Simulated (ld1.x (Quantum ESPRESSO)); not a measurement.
# Pseudopotential generation for antimony: TM, LDA (PW92), part 2 of 2

Task: generate the file, and judge it by its errors in other configurations, its logarithmic derivatives, its ghosts and its cutoff.

ld1.x (Quantum ESPRESSO) 7.5; LDA (PW92), scalar-relativistic. The steps go on from the part before.

### 3 Testing the new file in other configurations

Contents of Sb.test.in:

```
 &input
   title='Sb', zed=51., rel=1, dft='PW', iswitch=2,
   config='[Kr] 4d10 5s2 5p3 5d-2'
 /
 &test
   file_pseudo='Sb.UPF', nconf=10,
   configts(1)='5s2 5p3',
   configts(2)='5s2 5p2',
   configts(3)='5s2 5p1',
   configts(4)='5s2 5p0',
   configts(5)='5s1 5p3',
   configts(6)='5s1 5p4',
   configts(7)='5s2 5p2.5',
   configts(8)='5s1 5p0',
   configts(9)='5s2 5p3', lsdts(9)=1,
   configts(10)='5s2 5p2', lsdts(10)=1
 /
```

Launch:

```
$ ld1.x < Sb.test.in > Sb.test.out
```

Sb.test.out, the pseudopotential blocks:

```text
     ---------------------- Testing the pseudopotential ----------------------

     Sb
     scalar relativistic calculation

     atomic number is 51.00   valence charge is  5.00
     dft =PW   lsd =0 sic =0 latt =0  beta=0.20 tr2=1.0E-14
     mesh =1243 r(mesh) =  98.80758 xmin = -7.00 dx = 0.01250

     n l     nl             e AE (Ry)        e PS (Ry)    De AE-PS (Ry)
     1 0     5S   1( 2.00)       -0.96175       -0.96175       -0.00000
     2 1     5P   1( 3.00)       -0.36695       -0.36695        0.00000

     eps = 1.2E-16  iter =  9

     Etot =  -12951.934647 Ry,   -6475.967323 Ha, -176220.048155 eV
     Etotps =   -21.664548 Ry,     -10.832274 Ha,    -294.761192 eV

     Ekin =       3.211299 Ry,       1.605649 Ha,      43.691942 eV
     Encl =     -19.738315 Ry,      -9.869158 Ha,    -268.553459 eV
     Ehrt =       8.605710 Ry,       4.302855 Ha,     117.086655 eV
     Ecxc =     -13.946648 Ry,      -6.973324 Ha,    -189.753814 eV
     (Ecc =     -10.534377 Ry,      -5.267188 Ha,    -143.327500 eV)
     Epseu=       0.203406 Ry,       0.101703 Ha,       2.767484 eV

     ---------------------- End of pseudopotential test ----------------------

     ---------------------- Testing the pseudopotential ----------------------

     Sb
     scalar relativistic calculation

     atomic number is 51.00   valence charge is  5.00
     dft =PW   lsd =0 sic =0 latt =0  beta=0.20 tr2=1.0E-14
     mesh =1243 r(mesh) =  98.80758 xmin = -7.00 dx = 0.01250

     n l     nl             e AE (Ry)        e PS (Ry)    De AE-PS (Ry)
     1 0     5S   1( 2.00)       -1.54004       -1.54131        0.00126
     2 1     5P   1( 2.00)       -0.89873       -0.89943        0.00070

     eps = 4.7E-15  iter =  9

     Etot =  -12951.308826 Ry,   -6475.654413 Ha, -176211.533425 eV
     Etotps =   -21.038324 Ry,     -10.519162 Ha,    -286.240982 eV
     dEtot_ae =       0.625821 Ry
     dEtot_ps =       0.626224 Ry,   Delta E=      -0.000403 Ry

     Ekin =       2.842951 Ry,       1.421475 Ha,      38.680316 eV
     Encl =     -16.579744 Ry,      -8.289872 Ha,    -225.578911 eV
     Ehrt =       5.995439 Ry,       2.997720 Ha,      81.572105 eV
     Ecxc =     -13.459254 Ry,      -6.729627 Ha,    -183.122481 eV
     (Ecc =     -10.534377 Ry,      -5.267188 Ha,    -143.327500 eV)
     Epseu=       0.162284 Ry,       0.081142 Ha,       2.207989 eV

     ---------------------- End of pseudopotential test ----------------------

     ---------------------- Testing the pseudopotential ----------------------

     Sb
     scalar relativistic calculation

     atomic number is 51.00   valence charge is  5.00
     dft =PW   lsd =0 sic =0 latt =0  beta=0.20 tr2=1.0E-14
     mesh =1243 r(mesh) =  98.80758 xmin = -7.00 dx = 0.01250

     n l     nl             e AE (Ry)        e PS (Ry)    De AE-PS (Ry)
     1 0     5S   1( 2.00)       -2.19149       -2.19657        0.00508  !
     2 1     5P   1( 1.00)       -1.49989       -1.50321        0.00331

     eps = 5.5E-16  iter = 10

     Etot =  -12950.114663 Ry,   -6475.057331 Ha, -176195.286008 eV
     Etotps =   -19.842077 Ry,      -9.921039 Ha,    -269.965216 eV
     dEtot_ae =       1.819984 Ry
     dEtot_ps =       1.822471 Ry,   Delta E=      -0.002486 Ry

     Ekin =       2.244254 Ry,       1.122127 Ha,      30.534638 eV
     Encl =     -12.947459 Ry,      -6.473729 Ha,    -176.159151 eV
     Ehrt =       3.654017 Ry,       1.827009 Ha,      49.715439 eV
     Ecxc =     -12.887274 Ry,      -6.443637 Ha,    -175.340302 eV
     (Ecc =     -10.534377 Ry,      -5.267188 Ha,    -143.327500 eV)
     Epseu=       0.094384 Ry,       0.047192 Ha,       1.284160 eV

     ---------------------- End of pseudopotential test ----------------------

     ---------------------- Testing the pseudopotential ----------------------

     Sb
     scalar relativistic calculation

     atomic number is 51.00   valence charge is  5.00
     dft =PW   lsd =0 sic =0 latt =0  beta=0.20 tr2=1.0E-14
     mesh =1243 r(mesh) =  98.80758 xmin = -7.00 dx = 0.01250

     n l     nl             e AE (Ry)        e PS (Ry)    De AE-PS (Ry)
     1 0     5S   1( 2.00)       -2.89550       -2.90878        0.01328  !
     2 1     5P   1( 0.00)       -2.15025       -2.15991        0.00966  !

     eps = 4.6E-17  iter =  7

     Etot =  -12948.293384 Ry,   -6474.146692 Ha, -176170.506251 eV
     Etotps =   -18.014262 Ry,      -9.007131 Ha,    -245.096518 eV
     dEtot_ae =       3.641263 Ry
     dEtot_ps =       3.650286 Ry,   Delta E=      -0.009023 Ry

     Ekin =       1.419446 Ry,       0.709723 Ha,      19.312547 eV
     Encl =      -8.960844 Ry,      -4.480422 Ha,    -121.918497 eV
     Ehrt =       1.786415 Ry,       0.893207 Ha,      24.305408 eV
     Ecxc =     -12.259278 Ry,      -6.129639 Ha,    -166.795976 eV
     (Ecc =     -10.534377 Ry,      -5.267188 Ha,    -143.327500 eV)

     ---------------------- End of pseudopotential test ----------------------

     ---------------------- Testing the pseudopotential ----------------------

     Sb
     scalar relativistic calculation

     atomic number is 51.00   valence charge is  5.00
     dft =PW   lsd =0 sic =0 latt =0  beta=0.20 tr2=1.0E-14
     mesh =1243 r(mesh) =  98.80758 xmin = -7.00 dx = 0.01250

     n l     nl             e AE (Ry)        e PS (Ry)    De AE-PS (Ry)
     1 0     5S   1( 1.00)       -1.60112       -1.60548        0.00436
     2 1     5P   1( 3.00)       -0.94581       -0.94749        0.00168

     eps = 2.6E-15  iter =  7

     Etot =  -12950.660499 Ry,   -6475.330249 Ha, -176202.712483 eV
     Etotps =   -20.388368 Ry,     -10.194184 Ha,    -277.397880 eV
     dEtot_ae =       1.274148 Ry
     dEtot_ps =       1.276180 Ry,   Delta E=      -0.002031 Ry

     Ekin =       3.146776 Ry,       1.573388 Ha,      42.814074 eV
     Encl =     -16.264683 Ry,      -8.132341 Ha,    -221.292285 eV
     Ehrt =       5.781682 Ry,       2.890841 Ha,      78.663785 eV
     Ecxc =     -13.304879 Ry,      -6.652439 Ha,    -181.022098 eV
     (Ecc =     -10.534377 Ry,      -5.267188 Ha,    -143.327500 eV)
     Epseu=       0.252736 Ry,       0.126368 Ha,       3.438644 eV

     ---------------------- End of pseudopotential test ----------------------

     ---------------------- Testing the pseudopotential ----------------------

     Sb
     scalar relativistic calculation

     atomic number is 51.00   valence charge is  5.00
     dft =PW   lsd =0 sic =0 latt =0  beta=0.20 tr2=1.0E-14
     mesh =1243 r(mesh) =  98.80758 xmin = -7.00 dx = 0.01250

     n l     nl             e AE (Ry)        e PS (Ry)    De AE-PS (Ry)
     1 0     5S   1( 1.00)       -1.02084       -1.02312        0.00228
     2 1     5P   1( 4.00)       -0.40867       -0.40904        0.00036

     eps = 1.4E-15  iter =  7

     Etot =  -12951.331077 Ry,   -6475.665538 Ha, -176211.836166 eV
     Etotps =   -21.060008 Ry,     -10.530004 Ha,    -286.536007 eV
     dEtot_ae =       0.603570 Ry
     dEtot_ps =       0.604540 Ry,   Delta E=      -0.000970 Ry

     Ekin =       3.498703 Ry,       1.749352 Ha,      47.602283 eV
     Encl =     -19.413383 Ry,      -9.706692 Ha,    -264.132534 eV
     Ehrt =       8.369404 Ry,       4.184702 Ha,     113.871546 eV
     Ecxc =     -13.802419 Ry,      -6.901209 Ha,    -187.791471 eV
     (Ecc =     -10.534377 Ry,      -5.267188 Ha,    -143.327500 eV)
     Epseu=       0.287686 Ry,       0.143843 Ha,       3.914170 eV

     ---------------------- End of pseudopotential test ----------------------

     ---------------------- Testing the pseudopotential ----------------------

     Sb
     scalar relativistic calculation

     atomic number is 51.00   valence charge is  5.00
     dft =PW   lsd =0 sic =0 latt =0  beta=0.20 tr2=1.0E-14
     mesh =1243 r(mesh) =  98.80758 xmin = -7.00 dx = 0.01250

     n l     nl             e AE (Ry)        e PS (Ry)    De AE-PS (Ry)
     1 0     5S   1( 2.00)       -1.23998       -1.24038        0.00040
     2 1     5P   1( 2.50)       -0.62256       -0.62275        0.00019

     eps = 2.4E-16  iter =  9

     Etot =  -12951.688274 Ry,   -6475.844137 Ha, -176216.696077 eV
     Etotps =   -21.418079 Ry,     -10.709039 Ha,    -291.407809 eV
     dEtot_ae =       0.246373 Ry
     dEtot_ps =       0.246469 Ry,   Delta E=      -0.000096 Ry

     Ekin =       3.056426 Ry,       1.528213 Ha,      41.584792 eV
     Encl =     -18.228822 Ry,      -9.114411 Ha,    -248.015758 eV
     Ehrt =       7.283972 Ry,       3.641986 Ha,      99.103483 eV
     Ecxc =     -13.715842 Ry,      -6.857921 Ha,    -186.613539 eV
     (Ecc =     -10.534377 Ry,      -5.267188 Ha,    -143.327500 eV)
     Epseu=       0.186188 Ry,       0.093094 Ha,       2.533214 eV

     ---------------------- End of pseudopotential test ----------------------

     ---------------------- Testing the pseudopotential ----------------------

     Sb
     scalar relativistic calculation

     atomic number is 51.00   valence charge is  5.00
     dft =PW   lsd =0 sic =0 latt =0  beta=0.20 tr2=1.0E-14
     mesh =1243 r(mesh) =  98.80758 xmin = -7.00 dx = 0.01250

     n l     nl             e AE (Ry)        e PS (Ry)    De AE-PS (Ry)
     1 0     5S   1( 1.00)       -3.69783       -3.73358        0.03575  !
     2 1     5P   1( 0.00)       -2.89028       -2.91675        0.02647  !

     eps = 2.1E-19  iter =  7

     Etot =  -12944.999662 Ry,   -6472.499831 Ha, -176125.692882 eV
     Etotps =   -14.696565 Ry,      -7.348282 Ha,    -199.956948 eV
     dEtot_ae =       6.934985 Ry
     dEtot_ps =       6.967983 Ry,   Delta E=      -0.032999 Ry

     Ekin =       0.769677 Ry,       0.384839 Ha,      10.471990 eV
     Encl =      -4.515346 Ry,      -2.257673 Ha,     -61.434416 eV
     Ehrt =       0.465066 Ry,       0.232533 Ha,       6.327539 eV
     Ecxc =     -11.415961 Ry,      -5.707980 Ha,    -155.322062 eV
     (Ecc =     -10.534377 Ry,      -5.267188 Ha,    -143.327500 eV)

     ---------------------- End of pseudopotential test ----------------------

     ---------------------- Testing the pseudopotential ----------------------

     Sb
     scalar relativistic calculation

     atomic number is 51.00   valence charge is  5.00
     dft =PW   lsd =1 sic =0 latt =0  beta=0.20 tr2=1.0E-14
     mesh =1243 r(mesh) =  98.80758 xmin = -7.00 dx = 0.01250

     n l     nl             e AE (Ry)        e PS (Ry)    De AE-PS (Ry)
     1 0     5S   1( 1.00)       -0.99905       -0.99925        0.00020
     2 1     5P   1( 3.00)       -0.40573       -0.40579        0.00006
     1 0     5S   2( 1.00)       -0.88407       -0.88422        0.00015
     2 1     5P   2( 0.00)       -0.28995       -0.29008        0.00013

     eps = 8.9E-17  iter = 11

     Etot =  -12952.020027 Ry,   -6476.010014 Ha, -176221.209816 eV
     Etotps =   -21.749933 Ry,     -10.874967 Ha,    -295.922919 eV
     dEtot_ae =      -0.085381 Ry
     dEtot_ps =      -0.085385 Ry,   Delta E=       0.000005 Ry

     Ekin =       3.250441 Ry,       1.625220 Ha,      44.224501 eV
     Encl =     -19.817871 Ry,      -9.908936 Ha,    -269.635875 eV
     Ehrt =       8.663421 Ry,       4.331710 Ha,     117.871845 eV
     Ecxc =     -14.052688 Ry,      -7.026344 Ha,    -191.196556 eV
     (Ecc =     -10.534377 Ry,      -5.267188 Ha,    -143.327500 eV)
     Epseu=       0.206764 Ry,       0.103382 Ha,       2.813166 eV

     ---------------------- End of pseudopotential test ----------------------

     ---------------------- Testing the pseudopotential ----------------------

     Sb
     scalar relativistic calculation

     atomic number is 51.00   valence charge is  5.00
     dft =PW   lsd =1 sic =0 latt =0  beta=0.20 tr2=1.0E-14
     mesh =1243 r(mesh) =  98.80758 xmin = -7.00 dx = 0.01250

     n l     nl             e AE (Ry)        e PS (Ry)    De AE-PS (Ry)
     1 0     5S   1( 1.00)       -1.57594       -1.57737        0.00143
     2 1     5P   1( 2.00)       -0.93598       -0.93675        0.00076
     1 0     5S   2( 1.00)       -1.48515       -1.48673        0.00157
     2 1     5P   2( 0.00)       -0.84160       -0.84259        0.00098

     eps = 8.2E-15  iter =  9

     Etot =  -12951.355311 Ry,   -6475.677656 Ha, -176212.165891 eV
     Etotps =   -21.084727 Ry,     -10.542364 Ha,    -286.872330 eV
     dEtot_ae =       0.579336 Ry
     dEtot_ps =       0.579821 Ry,   Delta E=      -0.000485 Ry

     Ekin =       2.860526 Ry,       1.430263 Ha,      38.919434 eV
     Encl =     -16.607777 Ry,      -8.303889 Ha,    -225.960320 eV
     Ehrt =       6.012204 Ry,       3.006102 Ha,      81.800202 eV
     Ecxc =     -13.513384 Ry,      -6.756692 Ha,    -183.858953 eV
     (Ecc =     -10.534377 Ry,      -5.267188 Ha,    -143.327500 eV)
     Epseu=       0.163704 Ry,       0.081852 Ha,       2.227306 eV

     ---------------------- End of pseudopotential test ----------------------
```

Excitation and ionisation energies from 5s2 5p3, with the error of the potential. Spin-polarised rows fill open shells by Hund's rule and count from the unpolarised reference.

| valence configuration | charge | ΔE all-electron (eV) | error AE − PS (meV) |
| --- | --- | --- | --- |
| 5s2 5p2 | +1 | 8.515 | -5.5 |
| 5s2 5p1 | +2 | 24.762 | -34 |
| 5s2 5p0 | +3 | 49.542 | -123 |
| 5s1 5p3 | +1 | 17.336 | -28 |
| 5s1 5p4 | 0 | 8.212 | -13 |
| 5s2 5p2.5 | +0.5 | 3.352 | -1.3 |
| 5s1 5p0 | +4 | 94.355 | -449 |
| 5s2 5p3 (spin-polarised) | 0 | -1.162 | +0.1 |
| 5s2 5p2 (spin-polarised) | +1 | 7.882 | -6.6 |

### 4 Scattering by logarithmic derivatives

Taken from the files of the generation run. The phase is arctan(r·u′/u) with u = r·R, unwrapped, with energies in Ry. A pole is an energy at which the radial function vanishes at the test radius. The pseudo phase is shifted by a multiple of π to meet the all-electron one at the reference energy. Levels narrower than the energy grid can be missing from the poles. The last column is the largest difference on the grid between −1 and +1 Ry.

| channel | radius (bohr) | reference (Ry) | poles AE | poles PS | window around the reference with phases within 0.05 rad (Ry) | largest difference near zero (rad) |
| --- | --- | --- | --- | --- | --- | --- |
| s | 2.55 | -0.96 | 0.35 | 0.31 | below 1.9 | 0.012 |
| p | 2.55 | -0.37 | 1.67 | 1.62 | below 4.0 | 0.003 |
| d | 2.55 | 0.15 | -2.41, 4.04 | 3.77 | above -2.2 | 0.012 |

Phases (rad) along the scan:

```csv
E (Ry),d AE,d PS,p AE,p PS
-3.00,1.302,-1.602,1.298,1.296
-2.52,-0.035,-1.765,1.259,1.258
-2.04,-1.772,-1.804,1.201,1.200
-1.56,-1.828,-1.839,1.100,1.099
-1.08,-1.877,-1.882,0.885,0.883
-0.60,-1.940,-1.943,0.267,0.266
-0.12,-2.041,-2.041,-0.805,-0.805
0.36,-2.232,-2.232,-1.259,-1.261
0.84,-2.687,-2.699,-1.433,-1.436
1.32,-3.594,-3.637,-1.524,-1.529
1.80,-4.195,-4.229,-1.585,-1.592
2.28,-4.438,-4.465,-1.633,-1.642
2.76,-4.559,-4.582,-1.677,-1.690
3.24,-4.633,-4.655,-1.723,-1.744
3.72,-4.685,-4.708,-1.780,-1.815
4.20,-4.726,-4.752,-1.858,-1.927
4.68,-4.762,-4.793,-1.991,-2.153
```

### 5 Plane-wave convergence, by spherical Bessel functions

This step uses the generator's waves and projectors in a separate script. Basis: spherical Bessel functions vanishing at 20 bohr, q² up to the cutoff; potential fixed at the reference.

All-electron valence levels (Ry): 5p -0.3669, 5s -0.9617. The lowest levels of each channel (Ry) by cutoff; the last column sums, over occupied levels, occupation times the distance from the level at 400 Ry. A positive value at high cutoff is not a bound level.

```csv
cutoff (Ry),p #1,d #1,s #1,f #1,Σ f·Δε (mRy)
8,-0.3549,0.0443,-0.9160,0.1109,127.6
15,-0.3664,0.0435,-0.9254,0.1109,74.4
21,-0.3665,0.0421,-0.9438,0.1109,37.1
35,-0.3669,0.0403,-0.9576,0.1109,8.4
45,-0.3669,0.0393,-0.9584,0.1109,6.7
60,-0.3669,0.0349,-0.9610,0.1109,1.5
80,-0.3669,-0.0492,-0.9612,0.1109,1.0
90,-0.3669,-0.7202,-0.9615,0.1109,0.6
110,-0.3669,-2.2173,-0.9616,0.1109,0.2
400,-0.3669,-3.0750,-0.9617,0.1109,0.0
```

The sum stays within 10 mRy from 35 Ry and within 1 mRy from 90 Ry. The sum leaves out empty levels, which can need more. Ghost test: ghost state, bound below the all-electron valence or empty levels of the same l: d at -41.8 eV.

### 6 What came out

This closing draws on all 2 parts.

| quantity | value |
| --- | --- |
| cutoffs for 10 and 1 mRy, occupied levels | 35 Ry and 90 Ry |
| bound ghosts | d at -41.84 eV |
| largest test error (AE − PS), unpolarised tests | -449 meV, for 5s1 5p0 |
| largest phase difference near zero energy, channels read | 0.012 rad |

In words: A bound ghost (d) makes it unfit for use: electrons can fall into a state that the atom doesn't have. The worst unpolarised test, 5s1 5p0, is off by 449 meV on 94.4 eV; by total energies transferability rates as poor. That test lies far up in energy; among those under 40 eV, nearer to bonding, the largest error is 34 meV. It counts as soft on the atom at that tolerance, with 35 Ry needed at the looser tolerance. The tighter tolerance needs 90 Ry, and converged work needs a cutoff nearer that. The slowest occupied level is 5s: taken alone it needs 60 Ry to come within 1 mRy, against 15 Ry for 5p. Near zero energy the phases of the channels with partial waves agree within 0.012 rad. All of this concerns the isolated atom, not yet a solid.

The calculation behind this took 1.9 s of wall time on one thread of Arm Neoverse V1. The machine was shared with other jobs, which can slow a run.
